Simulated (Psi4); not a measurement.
**B3LYP/def2-TZVP run of Li4H4 ((LiH)4 cube)**

Aim: the vertical singlet–triplet gap of Li4H4 ((LiH)4 cube) at B3LYP/def2-TZVP, from 2 runs. 

The calculation is run with Psi4 1.11.

4 further runs of the same task are left out: 1 that didn't finish, 3 set aside as unsound or not needed.

### 1 The molecule

The species is Li4H4 (8 atoms), meant as a singlet with charge 0. Geometry: a GFN1-xTB relaxation, a rough one for these elements and not checked as a minimum.

Bond lengths: Li1–H2 1.832 Å, H2–Li3 1.826 Å, Li1–H4 1.824 Å, Li3–H4 1.837 Å, H4–Li5 1.832 Å, Li1–H6 1.831 Å, Li5–H6 1.833 Å, H2–Li7 1.840 Å, H6–Li7 1.831 Å, Li3–H8 1.825 Å, Li5–H8 1.825 Å, Li7–H8 1.827 Å. Some angles: Li1–H2–Li3 82.9°, Li1–H2–Li7 82.5°, Li3–H2–Li7 82.6°, Li1–H4–Li3 82.8°, Li1–H4–Li5 83.0°, Li3–H4–Li5 82.5°, Li1–H6–Li5 82.8°, Li1–H6–Li7 82.8°, Li5–H6–Li7 82.6°, Li3–H8–Li5 83.0°.

### 2 Energy and gradient at B3LYP/def2-TZVP

calc.py

```python
import psi4

psi4.set_memory(1600000000)
psi4.set_num_threads(1)
psi4.set_output_file('psi4.out', False)

m = psi4.geometry("""
0 1
Li
H 1 1.832482
Li 2 1.826453 1 82.86368
H 1 1.824381 2 96.82453 3 -7.42578
Li 4 1.832069 1 82.98211 2 90.62417
H 1 1.831101 4 96.83577 5 -7.3411
Li 6 1.830651 1 82.81659 4 90.77433
H 5 1.824772 4 96.96915 1 -90.34317
symmetry c1
no_reorient
no_com
""")

options = {'reference': 'rks', 'puream': True, 'e_convergence': 1e-09, 'd_convergence': 1e-08, 'scf_type': 'pk', 'dft_radial_points': 99, 'dft_spherical_points': 590}
psi4.set_options(options)

E, wfn = psi4.gradient("b3lyp/def2-TZVP", return_wfn=True)
psi4.oeprop(wfn, "MAYER_INDICES", "LOWDIN_CHARGES", "MULLIKEN_CHARGES")
print('gradient / Eh bohr^-1')
print(E.np.round(6))
print(f'energy = {wfn.energy():.10f} Eh')
```

The run is started by

```bash
python calc.py
```

psi4.out:

```text
[...]
  Running in c1 symmetry.
[...]
  Nuclear repulsion =   25.384956521819714
[...]
  Multiplicity = 1
[...]
  Nalpha       = 8
  Nbeta        = 8
[...]
    Number of basis functions: 80
[...]
   @RKS iter   1:   -32.46666515957261   -3.70044e-01   4.11251e-03 ADIIS/DIIS
[...]
   @RKS iter   8:   -32.57208242575788   -1.25766e-12   2.87558e-09 DIIS
[...]
    Orbital Energies [Eh]
    ---------------------
    Doubly Occupied:
       1A     -1.955430     2A     -1.953244     3A     -1.952889
       4A     -1.952550     5A     -0.308473     6A     -0.239205
       7A     -0.238534     8A     -0.238197
[...]
  @RKS Final Energy:   -32.57208242575788
   => Energetics <=
    Nuclear Repulsion Energy =             25.3849565218197135
    One-Electron Energy =                 -92.8973333389410669
    Two-Electron Energy =                  42.3231453049263351
    DFT Exchange-Correlation Energy =      -7.3828509135628568
    Empirical Dispersion Energy =           0.0000000000000000
    VV10 Nonlocal Energy =                  0.0000000000000000
    Total Energy =                        -32.5720824257578698
[...]
 Multipole Moments:
 ------------------------------------------------------------------------------------
     Multipole            Electronic (a.u.)      Nuclear  (a.u.)        Total (a.u.)
 ------------------------------------------------------------------------------------
 L = 1.  Multiply by 2.5417464519 to convert [e a0] to [Debye]
 Dipole X            :         -0.0325627            0.0150694           -0.0174933
 Dipole Y            :         -0.0194258            0.0088471           -0.0105787
 Dipole Z            :          0.0182303           -0.0086616            0.0095688
 Magnitude           :                                                    0.0225718
[...]
  -Total Gradient:
     Atom            X                  Y                   Z
    ------   -----------------  -----------------  -----------------
       1       -0.002679874059    -0.003107851069     0.002306841954
       2        0.002550709457     0.002172839882     0.002693373231
       3       -0.003086196077     0.002699787662    -0.002437327813
       4        0.002757941071    -0.001632796363    -0.002588813228
       5        0.002187583232     0.002420222742     0.003355286779
       6       -0.002293328478     0.002389207444    -0.002504959234
       7        0.002656645115    -0.002563689854    -0.002674762775
       8       -0.002093069249    -0.002379082543     0.001848193733
[...]
  Mulliken Charges: (a.u.)
   Center  Symbol    Alpha    Beta     Spin     Total
       1    LI     1.28503  1.28503  0.00000  0.42994
       2     H     0.71414  0.71414  0.00000 -0.42828
       3    LI     1.28577  1.28577  0.00000  0.42847
       4     H     0.71411  0.71411  0.00000 -0.42823
       5    LI     1.28576  1.28576  0.00000  0.42848
       6     H     0.71430  0.71430  0.00000 -0.42861
       7    LI     1.28560  1.28560  0.00000  0.42880
       8     H     0.71529  0.71529  0.00000 -0.43058
   Total alpha =  8.00000, Total beta =  8.00000, Total charge =  0.00000
[...]
```

On the terminal:

```text
Memory set to   1.490 GiB by Python driver.
  Threads set to 1 by Python driver.
gradient / Eh bohr^-1
[[-0.00268  -0.003108  0.002307]
 [ 0.002551  0.002173  0.002693]
 [-0.003086  0.0027   -0.002437]
 [ 0.002758 -0.001633 -0.002589]
 [ 0.002188  0.00242   0.003355]
 [-0.002293  0.002389 -0.002505]
 [ 0.002657 -0.002564 -0.002675]
 [-0.002093 -0.002379  0.001848]]
energy = -32.5720824258 Eh
```

It took 10 s on 1 thread of Intel Xeon 6975P-C (Granite Rapids), shared host; peak memory 1.1 GiB.

### 3 The triplet at the same level

input.inp

```
memory 1600 MB

molecule molecule1 {
  0 3
  Li     1.293290     0.325620     0.645200
  H      0.541010     1.489960    -0.553290
  Li    -0.996260     1.046320     0.327570
  H     -0.198880     0.067650     1.662670
  Li    -0.485230    -1.311870     0.491600
  H      1.125480    -1.185740    -0.374880
  Li     0.180880    -0.063960    -1.470610
  H     -1.460300    -0.367970    -0.728270
  symmetry c1
  no_reorient
  no_com
}

set globals {
  reference uks
  puream true
  e_convergence 1e-09
  d_convergence 1e-08
  scf_type pk
  dft_radial_points 99
  dft_spherical_points 590
  maxiter 200
}

energy_value, wavefunction = gradient('b3lyp/def2-TZVP', return_wfn=True)
oeprop(wavefunction, 'LOWDIN_CHARGES', 'MULLIKEN_CHARGES', 'WIBERG_LOWDIN_INDICES')
print_variables()
```

The run is started by

```bash
psi4 input.inp input.out -n 1
```

input.out, cut to the lines that bear on the results:

```text
[...]
  Running in c1 symmetry.
[...]
  Nuclear repulsion =   25.384956694826897
[...]
  Multiplicity = 3
[...]
  Nalpha       = 9
  Nbeta        = 7
[...]
    Number of basis functions: 80
[...]
   @UKS iter   1:   -32.28997411686355   -1.93353e-01   3.54125e-03 DIIS/ADIIS
[...]
   @UKS iter  19:   -32.38534582500270   -3.67351e-12   4.67875e-09 DIIS
[...]
   @S^2 Observed:                2.008084717E+00
[...]
  @UKS Final Energy:   -32.38534582500270
   => Energetics <=
    Nuclear Repulsion Energy =             25.3849566948268972
    One-Electron Energy =                 -91.9375008739671102
    Two-Electron Energy =                  41.4329599709057206
    DFT Exchange-Correlation Energy =      -7.2657616167682120
    Empirical Dispersion Energy =           0.0000000000000000
    VV10 Nonlocal Energy =                  0.0000000000000000
    Total Energy =                        -32.3853458250027018
[...]
 Multipole Moments:
 ------------------------------------------------------------------------------------
     Multipole            Electronic (a.u.)      Nuclear  (a.u.)        Total (a.u.)
 ------------------------------------------------------------------------------------
 L = 1.  Multiply by 2.5417464519 to convert [e a0] to [Debye]
 Dipole X            :          0.0376229           -0.0276845            0.0099384
 Dipole Y            :          0.0215562           -0.0146832            0.0068730
 Dipole Z            :          0.0250943           -0.0236027            0.0014916
 Magnitude           :                                                    0.0121752
[...]
  -Total Gradient:
     Atom            X                  Y                   Z
    ------   -----------------  -----------------  -----------------
       1       -0.015930378244    -0.003743124500    -0.004036087115
       2        0.008286141236     0.004534106366    -0.005176719121
       3        0.012928461933    -0.009312853325    -0.005089091035
       4       -0.007590561512    -0.001296370070     0.007414360204
       5        0.007784374102     0.013108069062    -0.006353038298
       6        0.009656591009    -0.001020620539    -0.005110309147
       7       -0.004906700991    -0.000223856830     0.015548158083
       8       -0.010228136849    -0.002046590662     0.002804978385
[...]
  Mulliken Charges: (a.u.)
   Center  Symbol    Alpha    Beta     Spin     Total
       1    LI     1.48302  1.25122  0.23180  0.26576
[...]
```

Wall time 27 s (1 thread of Intel Xeon 6975P-C (Granite Rapids), shared host); peak memory 1.1 GiB.

### 4 Summary of results

Level: B3LYP/def2-TZVP.

```
                                        quantity         value
                           singlet: total energy  -32.57208 Eh
                          singlet: dipole moment        0.06 D
                            singlet: HOMO energy      -6.48 eV
                            singlet: LUMO energy      -0.47 eV
                          singlet: HOMO–LUMO gap       6.01 eV
               singlet: largest force on an atom    0.245 eV/Å
                           triplet: total energy  -32.38535 Eh
                          triplet: dipole moment        0.03 D
     triplet: HOMO energy (highest over α and β)      -2.29 eV
                                   triplet: ⟨S²⟩         2.008
               triplet: largest force on an atom    0.867 eV/Å
vertical energy of the triplet above the singlet      5.081 eV
```

**Reading.** At this shape the triplet lies 5.08 eV (117 kcal/mol) above the singlet.
